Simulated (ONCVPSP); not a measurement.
# An ONCV potential for gallium, from input to tests

Task: generate the file, and judge it by its errors in other configurations, its logarithmic derivatives, its ghosts and its cutoff.

Method: ONCVPSP 4.0.1.1 (patched build), PBE, scalar-relativistic.

### 1 The atom and the settings

Typed settings, in words:

| Item | Value |
| --- | --- |
| element | gallium (Ga, Z = 31) |
| type | optimised norm-conserving Vanderbilt (ONCV) |
| frozen core | [Ar] |
| valence charge | 13 |
| reference configuration | 3d10 4s2 4p1 |
| partial waves | 4s: rc 1.65 bohr, ncon 4, nbas 9, qcut 3.7 1/bohr, 2 projectors, debl 1.2 Ha; 4p: rc 2.05 bohr, ncon 4, nbas 7, qcut 3.3 1/bohr, 2 projectors, debl 1 Ha; 3d: rc 1.05 bohr, ncon 5, nbas 9, qcut 16.2 1/bohr, local |
| local potential | the d channel |
| core correction | Teter function, fcfact 4.75, rcfact 1.15 |

The outer shells as boxes (Hund's rule for the drawing; the calculation is spin-unpolarised):

```
[Ar] core
3d [↑↓][↑↓][↑↓][↑↓][↑↓]
4s [↑↓]
4p [↑ ][  ][  ]
```

An earlier all-electron run gives the scale for the radii.

All-electron outer shells of the reference configuration (PBE, scalar-relativistic, ld1.x):

```tsv
shell	level (eV)	outermost node (bohr)	outermost maximum (bohr)
3s	-148.13	0.27	0.56
3p	-98.86	0.24	0.56
3d	-19.15	–	0.53
4s	-8.95	0.81	1.90
4p	-2.58	0.87	2.53
```

### 2 The generation run

File Ga.dat:

```
# ATOM AND REFERENCE CONFIGURATION
# atsym  z   nc   nv     iexc    psfile
  Ga 31.00    5    3        4      upf
#
#   n    l    f
    1    0    2.00
    2    0    2.00
    2    1    6.00
    3    0    2.00
    3    1    6.00
    3    2   10.00
    4    0    2.00
    4    1    1.00
#
# PSEUDOPOTENTIAL AND OPTIMIZATION
# lmax
    2
#
#   l,   rc,      ep,       ncon, nbas, qcut
    0    1.65    0.00    4    9    3.70
    1    2.05    0.00    4    7    3.30
    2    1.05    0.00    5    9   16.20
#
# LOCAL POTENTIAL
# lloc, lpopt,  rc(5),   dvloc0
    2    5    1.05    0.00
#
# VANDERBILT-KLEINMAN-BYLANDER PROJECTORs
# l, nproj, debl
    0    2    1.20
    1    2    1.00
    2    0    3.80
#
# MODEL CORE CHARGE
# icmod, fcfact, rcfact
    3    4.75    1.15
#
# LOG DERIVATIVE ANALYSIS
# epsh1, epsh2, depsh
   -2.00    5.00    0.02
#
# OUTPUT GRID
# rlmax, drl
    6.00    0.01
#
# TEST CONFIGURATIONS
# ncnf
    4
# nvcnf
#   n    l    f
    3
    3    2   10.00
    4    0    2.00
    4    1    0.00
#
    3
    3    2   10.00
    4    0    1.00
    4    1    0.00
#
    3
    3    2   10.00
    4    0    0.00
    4    1    0.00
#
    3
    3    2   10.00
    4    0    1.00
    4    1    2.00
#
```

Command:

```bash
$ oncvpsp.x < Ga.dat > Ga.out
```

What the program wrote to Ga.out (without the consistency checks and plot data):

```text
ONCVPSP  (Optimized Norm-Conservinng Vanderbilt PSeudopotential)
scalar-relativistic version 4.0.1.1, modified

#   n    l    f        energy (Ha)
    1    0    2.00    -3.7594425E+02
    2    0    2.00    -4.6389588E+01
    2    1    6.00    -4.0381495E+01
    3    0    2.00    -5.4435284E+00
    3    1    6.00    -3.6330117E+00
    3    2   10.00    -7.0391502E-01
    4    0    2.00    -3.2885947E-01
    4    1    1.00    -9.4783800E-02

Reference configufation results
  iterations    31
  all-electron total energy (Ha)   -1.94393780D+03

Begin loop to  construct optimized pseudo wave functions
and semi-local pseudopoentials for all angular momenta

   Wellstate for l =  0  n =  5
     eigenvalue =   0.8711
     asymptotic potential =   1.3711
     half-point radius =  3.5336

Calculating optimized projector #   1

 for l=   0

    Fraction of norm inside rc  0.230200
    Optimizing pswf for qcut=   3.69 a_B^-1,  ecut=   6.82 Ha
    Residual kinetic energy error=  1.42D-03 Ha

    Energy error per electron        Cutoff
         Ha          eV             Ha
         0.01000     0.27211        4.63
         0.00100     0.02721        7.44
         0.00010     0.00272       30.29
         0.00001     0.00027       78.73

Calculating optimized projector #   2

 for l=   0

    Fraction of norm inside rc  0.168638
    Optimizing pswf for qcut=   3.69 a_B^-1,  ecut=   6.82 Ha
    Residual kinetic energy error=  3.75D-03 Ha

    Energy error per electron        Cutoff
         Ha          eV             Ha
         0.01000     0.27211        5.68
         0.00100     0.02721       23.67
         0.00010     0.00272      103.80
         0.00001     0.00027      119.18

   Wellstate for l =  1  n =  5
     eigenvalue =   0.9052
     asymptotic potential =   1.4052
     half-point radius =  4.0512

Calculating optimized projector #   1

 for l=   1

    Fraction of norm inside rc  0.174831
    Optimizing pswf for qcut=   3.30 a_B^-1,  ecut=   5.46 Ha
    Residual kinetic energy error=  5.95D-04 Ha

    Energy error per electron        Cutoff
         Ha          eV             Ha
         0.01000     0.27211        1.36
         0.00100     0.02721        4.23
         0.00010     0.00272       15.88
         0.00001     0.00027       31.92

Calculating optimized projector #   2

 for l=   1

    Fraction of norm inside rc  0.240745
    Optimizing pswf for qcut=   3.30 a_B^-1,  ecut=   5.46 Ha
    Residual kinetic energy error=  3.02D-03 Ha

    Energy error per electron        Cutoff
         Ha          eV             Ha
         0.01000     0.27211        3.02
         0.00100     0.02721        7.57
         0.00010     0.00272       40.95
         0.00001     0.00027       49.62

Calculating optimized projector #   1

 for l=   2

    Fraction of norm inside rc  0.769736
    Optimizing pswf for qcut=  16.22 a_B^-1,  ecut= 131.52 Ha
    Residual kinetic energy error=  4.66D-06 Ha

    Energy error per electron        Cutoff
         Ha          eV             Ha
         0.01000     0.27211       89.78
         0.00100     0.02721      105.18
         0.00010     0.00272      117.49
         0.00001     0.00027      127.45

Construct Vanderbilt / Kleinmman-Bylander projectors

B matrix Hermiticity error, ll=   0
   1   2    6.4557E-05

  Orthonormal projector coefficients  1.7295E+01  2.1147E+00

B matrix Hermiticity error, ll=   1
   1   2    3.5921E-05

  Orthonormal projector coefficients  8.9336E+00  6.3765E-01

Model core correction analysis
  based on d2Exc/dn_idn_j

d2excae - all-electron derivatives

   -3.047205D-02   -5.957693D-03   -2.348697D-03
   -5.956985D-03   -3.252014D-02   -2.437352D-02
   -2.348232D-03   -2.437046D-02   -2.832252D-02

d2excps - pseudofunction derivatives with no core correction

   -4.890316D-02   -6.375593D-03   -2.377642D-03
   -6.374610D-03   -3.365684D-02   -2.481136D-02
   -2.377155D-03   -2.480890D-02   -2.850053D-02

rms 2nd derivative error    6.162287E-03

rmatch, rhocmatch    0.7564   17.9638

Teter function model core charge with specified parameters

d2excps - pseudofunction derivatives with core correction

   -3.896813D-02   -6.265405D-03   -2.342860D-03
   -6.264415D-03   -3.359542D-02   -2.479224D-02
   -2.342366D-03   -2.478978D-02   -2.849445D-02

rms 2nd derivative error    2.865690E-03

Pseudoatom total energy  -76.824963

Diagnostic tests using Vanderbilt-Kleinman-Bylander pseudopotentials
  1 or more projectors used as specified by nproj input data

   l    rcore       rmatch      e in        delta e   norm test  slope test

   0   1.6562013   1.7064872  -0.3288595  -0.0000008   1.0000270   1.0000146
   0   1.6562013   1.7064872   0.8711405   0.0000067   1.0001623   1.0001623

   1   2.0541891   2.1165588  -0.0947838   0.0000005   1.0000161   1.0000105
   1   2.0541891   2.1165588   0.9052162   0.0000031   1.0001082   1.0001082

   2   1.0511546   1.0830699  -0.7039150  -0.0000091   0.9999964   1.0000194

 Testing for bound ghosts
   n   l    E NL Schr. Eq   E Basis Diag.   E Cutoff

       0                      -13.635928    126.28  WARNING - GHOST(-)
   1   0       -0.328860       -0.312888    126.28

       1                       -4.337303     52.17  WARNING - GHOST(-)
   2   1       -0.094783       -0.072081     52.17

 Testing for highly-localized positive-energy ghosts
       l    <radius>/rc     E Basis Diag.   E Cutoff

       0        0.829676        4.628418    126.28  WARNING - GHOST(+)

Test configuration 0

   n   l     f        eae           eps        diff
   1   0  2.0000 -375.94425129
   2   0  2.0000  -46.38958798
   2   1  6.0000  -40.38149478
   3   0  2.0000   -5.44352838
   3   1  6.0000   -3.63301169
   3   2 10.0000   -0.70391502   -0.70392414   -9.11D-06
   4   0  2.0000   -0.32885947   -0.32886026   -7.91D-07
   4   1  1.0000   -0.09478380   -0.09478327    5.25D-07

    Total energies and differences
      AE_ref= -1.94393780D+03  AE_tst= -1.94393780D+03  dif=  0.00D+00
      PS_ref= -7.68249629D+01  PS_tst= -7.68249629D+01  dif= -9.95D-14
      PSP excitation error=  9.95D-14

Test configuration 1

   n   l     f        eae           eps        diff
   1   0  2.0000 -376.25088414
   2   0  2.0000  -46.69347132
   2   1  6.0000  -40.68571976
   3   0  2.0000   -5.74784119
   3   1  6.0000   -3.93746457
   3   2 10.0000   -1.00775638   -1.00638966    1.37D-03
   4   0  2.0000   -0.60019325   -0.60017589    1.74D-05

    Total energies and differences
      AE_ref= -1.94393780D+03  AE_tst= -1.94372876D+03  dif=  2.09D-01
      PS_ref= -7.68249629D+01  PS_tst= -7.66159071D+01  dif=  2.09D-01
      PSP excitation error= -1.86D-05

Test configuration 2

   n   l     f        eae           eps        diff
   1   0  2.0000 -376.70002363
   2   0  2.0000  -47.13262576
   2   1  6.0000  -41.12570041
   3   0  2.0000   -6.19075951
   3   1  6.0000   -4.38038008
   3   2 10.0000   -1.44638641   -1.44090062    5.49D-03
   4   0  1.0000   -0.95804225   -0.95699764    1.04D-03

    Total energies and differences
      AE_ref= -1.94393780D+03  AE_tst= -1.94295231D+03  dif=  9.85D-01
      PS_ref= -7.68249629D+01  PS_tst= -7.58397391D+01  dif=  9.85D-01
      PSP excitation error=  2.67D-04

Test configuration 3

psatom: WARNING lschvkbb convergence error n,l,iter=   2   1   4
ea(ii),et,emin,emax -1.030975E-01 -1.134072E-01 -1.134072E-01 -1.134072E-01
run_config: WARNING for fully non-local PS atom, stg. 1
 WARNING no output for configuration 4

Test configuration 4

   n   l     f        eae           eps        diff
   1   0  2.0000 -376.01587995
   2   0  2.0000  -46.45782207
   2   1  6.0000  -40.44985786
   3   0  2.0000   -5.51466706
   3   1  6.0000   -3.70410928
   3   2 10.0000   -0.77302955   -0.77209095    9.39D-04
   4   0  1.0000   -0.36910737   -0.36899599    1.11D-04
   4   1  2.0000   -0.12305940   -0.12306191   -2.51D-06

    Total energies and differences
      AE_ref= -1.94393780D+03  AE_tst= -1.94369754D+03  dif=  2.40D-01
      PS_ref= -7.68249629D+01  PS_tst= -7.65847274D+01  dif=  2.40D-01
      PSP excitation error=  2.66D-05
```


Partial waves on a coarse radial grid (AE all-electron, PS pseudo):

```csv
r (bohr),4p AE,4p PS
0.103,0.1215,0.0020
0.205,0.0417,0.0082
0.308,-0.1008,0.0191
0.410,-0.1875,0.0347
0.513,-0.2053,0.0553
0.615,-0.1729,0.0798
0.718,-0.1112,0.1078
0.820,-0.0370,0.1380
0.923,0.0413,0.1705
1.025,0.1166,0.2048
1.128,0.1873,0.2417
1.230,0.2507,0.2803
1.332,0.3071,0.3204
1.435,0.3569,0.3611
1.538,0.3999,0.4002
1.640,0.4362,0.4356
1.743,0.4670,0.4666
1.845,0.4923,0.4922
1.948,0.5131,0.5131
2.050,0.5293,0.5293
2.153,0.5418,0.5418
2.255,0.5507,0.5507
2.358,0.5565,0.5565
2.460,0.5596,0.5595
2.562,0.5602,0.5602
2.665,0.5587,0.5586
```

Densities times 4π (e/bohr³); a dash where the program caps the true core:

| r (bohr) | pseudo valence | true core | model core |
| --- | --- | --- | --- |
| 0.103 | 1.674 | – | 81.62 |
| 0.308 | 47.45 | 154.4 | 57.13 |
| 0.513 | 54.13 | 54.17 | 27.28 |
| 0.718 | 21.62 | 22.13 | 8.314 |
| 0.923 | 8.649 | 6.783 | 1.386 |
| 1.128 | 3.938 | 1.894 | 0.07788 |
| 1.332 | 2.017 | 0.5192 | 0.000283 |
| 1.538 | 1.167 | 0.1405 | 0.001142 |
| 1.743 | 0.7452 | 0.03858 | 4.768e-07 |
| 1.948 | 0.5056 | 0.01073 | 7.325e-05 |
| 2.153 | 0.3551 | 0.003023 | 6.321e-07 |
| 2.358 | 0.2543 | 0.0008614 | 8.488e-06 |
| 2.562 | 0.1844 | 0.0002496 | 4.216e-07 |

### 3 Transferability, from the output's test configurations

1 test gave no usable energy difference (3d10 4s0 4p0).

Energies count from the reference configuration 3d10 4s2 4p1; the error is all-electron less pseudo.

| valence configuration | charge | ΔE all-electron (eV) | error AE − PS (meV) |
| --- | --- | --- | --- |
| 3d10 4s2 4p0 | +1 | 5.688 | -0.5 |
| 3d10 4s1 4p0 | +2 | 26.817 | +7.3 |
| 3d10 4s1 4p2 | 0 | 6.538 | +0.7 |

### 4 Does it scatter like the atom?

Taken from the files of the generation run. The phase is arctan(r·R′/R) of the radial function R, unwrapped, with energies in Ha. A pole is an energy at which the radial function vanishes at the test radius. The pseudo phase is shifted by a multiple of π to meet the all-electron one at the reference energy. Levels narrower than the energy grid can be missing from the poles. The last column is the largest difference on the grid between −0.5 and +0.5 Ha.

```tsv
channel	radius (bohr)	reference (Ha)	poles AE	poles PS	window around the reference with phases within 0.05 rad (Ha)	largest difference near zero (rad)
s	1.68	-0.33	2.98	2.88	below 3.7	0.000
p	2.08	-0.09	1.82	1.81	below 3.4	0.000
d	1.06	-0.70	0.70	0.78	below 2.4	0.008
```

Phases (rad) along the scan:

```csv
E (Ha),d AE,d PS,p AE,p PS
-1.98,0.084,0.115,1.214,1.212
-1.62,-0.331,-0.311,1.150,1.149
-1.26,-0.728,-0.722,1.050,1.049
-0.90,-1.023,-1.023,0.869,0.868
-0.54,-1.223,-1.223,0.483,0.483
-0.18,-1.361,-1.359,-0.271,-0.271
0.18,-1.462,-1.456,-0.921,-0.921
0.54,-1.541,-1.530,-1.225,-1.225
0.90,-1.606,-1.590,-1.379,-1.379
1.26,-1.662,-1.641,-1.473,-1.473
1.62,-1.714,-1.686,-1.540,-1.540
1.98,-1.764,-1.727,-1.595,-1.596
2.34,-1.814,-1.767,-1.647,-1.649
2.70,-1.867,-1.806,-1.702,-1.709
3.06,-1.925,-1.847,-1.773,-1.790
3.42,-1.991,-1.890,-1.879,-1.930
3.78,-2.069,-1.937,-2.084,-2.282
4.14,-2.165,-1.989,-2.622,-3.390
4.50,-2.286,-2.050,-3.667,-4.191
4.86,-2.443,-2.120,-4.196,-4.432
```

### 5 Convergence and ghost test

From the same output: the cutoffs (Ha) at which the residual kinetic energy of the hardest occupied pseudo-wave falls to 1 and 0.1 mHa per electron are 105 Ha and 117 Ha.

The program's own ghost test: GHOST(-) flagged for s at -371.1 eV, p at -118.0 eV; GHOST(+) flagged for s at 125.9 eV.

Cutoff (Ha) at which the first wave of each channel reaches a given error (Ha per electron):

| error | s | p | d |
| --- | --- | --- | --- |
| 1.0e-02 | 4.6 | 1.4 | 89.8 |
| 3.2e-03 | 5.9 | 1.9 | 98.4 |
| 1.0e-03 | 7.4 | 4.2 | 105.2 |
| 3.2e-04 | 14.1 | 6.9 | 111.9 |
| 1.0e-04 | 30.3 | 15.9 | 117.5 |
| 3.2e-05 | 67.4 | 28.2 | 122.7 |
| 1.0e-05 | 78.7 | 31.9 | 127.4 |

### 6 Summary of results

| quantity | value |
| --- | --- |
| cutoffs for 1 and 0.1 mHa per electron, occupied waves | 105 Ha and 117 Ha |
| bound ghosts | s at -371.05 eV, p at -118.02 eV |
| GHOST(+) flags | s at 126 eV |
| largest test error (AE − PS) | +7.3 meV, for 3d10 4s1 4p0 (1 test unsolved) |
| largest phase difference near zero energy, channels read | 0.008 rad |
| rms error of d²Exc/dn², without and with the model core | 6.16 and 2.87 mHa |

What this shows: It has a bound ghost (s, p), a state that the atom doesn't have, and that rules the file out. By total energies transferability is good where solved: the largest error is 7.3 meV on 26.8 eV, for 3d10 4s1 4p0. Atomic tests can pass in spite of a ghost, since they solve only for the levels asked. Of the tests 1 gave no usable energy difference, which is a warning in itself. The potential is very hard: the looser tolerance needs 105 Ha. At the looser tolerance the 3d wave is the slowest; 4s needs 7 Ha. Near zero energy the phases of the channels with partial waves agree within 0.008 rad. The program also flags highly localised states, GHOST(+) (s). These are tests on the free atom; a crystal test is still owed.

A run of the ONCVPSP calculation behind this needed 2.4 s on one thread of Intel Xeon 6975P-C. The machine was shared with other jobs.
